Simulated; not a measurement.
# Si8CO: the cost of one run

Method: DFT PBE+D3(BJ), scalar-relativistic, plane waves, PAW.

15 further runs of the same task are left out: 15 set aside as unsound or not needed. Runs told in other sessions of the task aren't counted.

## 1. The structure to begin with

It takes space group Cm (No. 8, monoclinic). Conventional cell: a = 13.328 Å, b = 7.695 Å, c = 18.471 Å, α = 90.00°, β = 90.00°, γ = 90.00°. Si (site symmetry m) is surrounded by 3 Si at 2.27 Å. Around Si (site symmetry 1) lie 3 Si at 2.27 Å. Si (site symmetry m) is surrounded by 1 C at 2.02 Å and 3 Si at 2.27 Å. O (site symmetry m) is surrounded by 1 C at 1.16 Å.

As a file:

```
Si C O
1.0
     7.69505    0.00000    0.00000
    -3.84753    6.66411    0.00000
     0.00000    0.00000   18.47080
Si C O
8 1 1
Cartesian
  0.0000 2.2214 4.4708
  -1.9238 5.5534 4.4708
  3.8475 2.2214 4.4708
  1.9238 5.5534 4.4708
  1.9238 1.1107 4.0000
  0.0000 4.4427 4.0000
  5.7713 1.1107 4.0000
  3.8475 4.4427 4.0000
  2.8856 4.9981 5.6908
  2.8856 4.9981 6.8508
```

This is the geometry of the first run shown, built on a cell relaxed beforehand with the same method.

## 2. The scan

Atoms count from 1 in the order of the input.

CO stands on one site of a rigid substrate while its tilt and height are varied at a fixed bond length.

The axes are (1) tilt of the C9-O10 axis from the surface normal: 7 values from 0 to 90 °; (2) height of C9 above the plane of Si1: 6 values from 1.22 to 2.77 Å.

Nothing else is relaxed. Points are written as (first, second).

## 3. Grid point (0°, 1.22 Å)

A dipole layer in the vacuum cancels the field that periodic copies would set up if the slab's two faces differ.

The input, input.yaml:

```yaml
crystal:
  lattice:
    - [7.6950509516, 0.0, 0.0]
    - [-3.8475254758, 6.6641096075, 0.0]
    - [0.0, 0.0, 18.4707979121]
  atoms:
    - { symbol: Si, position: [0.1666666667, 0.3333333333, 0.2420468208] }
    - { symbol: Si, position: [0.1666666667, 0.8333333333, 0.2420468208] }
    - { symbol: Si, position: [0.6666666667, 0.3333333333, 0.2420468208] }
    - { symbol: Si, position: [0.6666666667, 0.8333333333, 0.2420468208] }
    - { symbol: Si, position: [0.3333333333, 0.1666666667, 0.2165580512] }
    - { symbol: Si, position: [0.3333333333, 0.6666666667, 0.2165580512] }
    - { symbol: Si, position: [0.8333333333, 0.1666666667, 0.2165580512] }
    - { symbol: Si, position: [0.8333333333, 0.6666666667, 0.2165580512] }
    - { symbol: C, position: [0.75, 0.75, 0.3080970264] }
    - { symbol: O, position: [0.75, 0.75, 0.3708988613] }
basis:
  ecutwfc: 420
kpoints:
  mp_grid: { grid: [6, 6, 1] }
hamiltonian:
  xc: pbe
  pseudopotentials: { kind: paw, paw: { folder: soft_1 } }
  dispersion: d3bj
scf:
  occupations: { method: gaussian, width: 0.1 }
output:
  forces: true
  eigenvalues: true
efield:
  axis: 3
  dipole_correction: true
  ramp_width: 0.04
```

The run is started by

```sh
dft run input.yaml --threads 1 --pin off --max-ram 3072MiB --backend cpu --events-out ev --progress --plain --runs-dir out
```

**Question.** How long does this run take on 1 thread of AMD EPYC 7R43 (Zen 3), shared host, and how much memory does it need?

About 43 s, with a peak of 0.93 GiB.
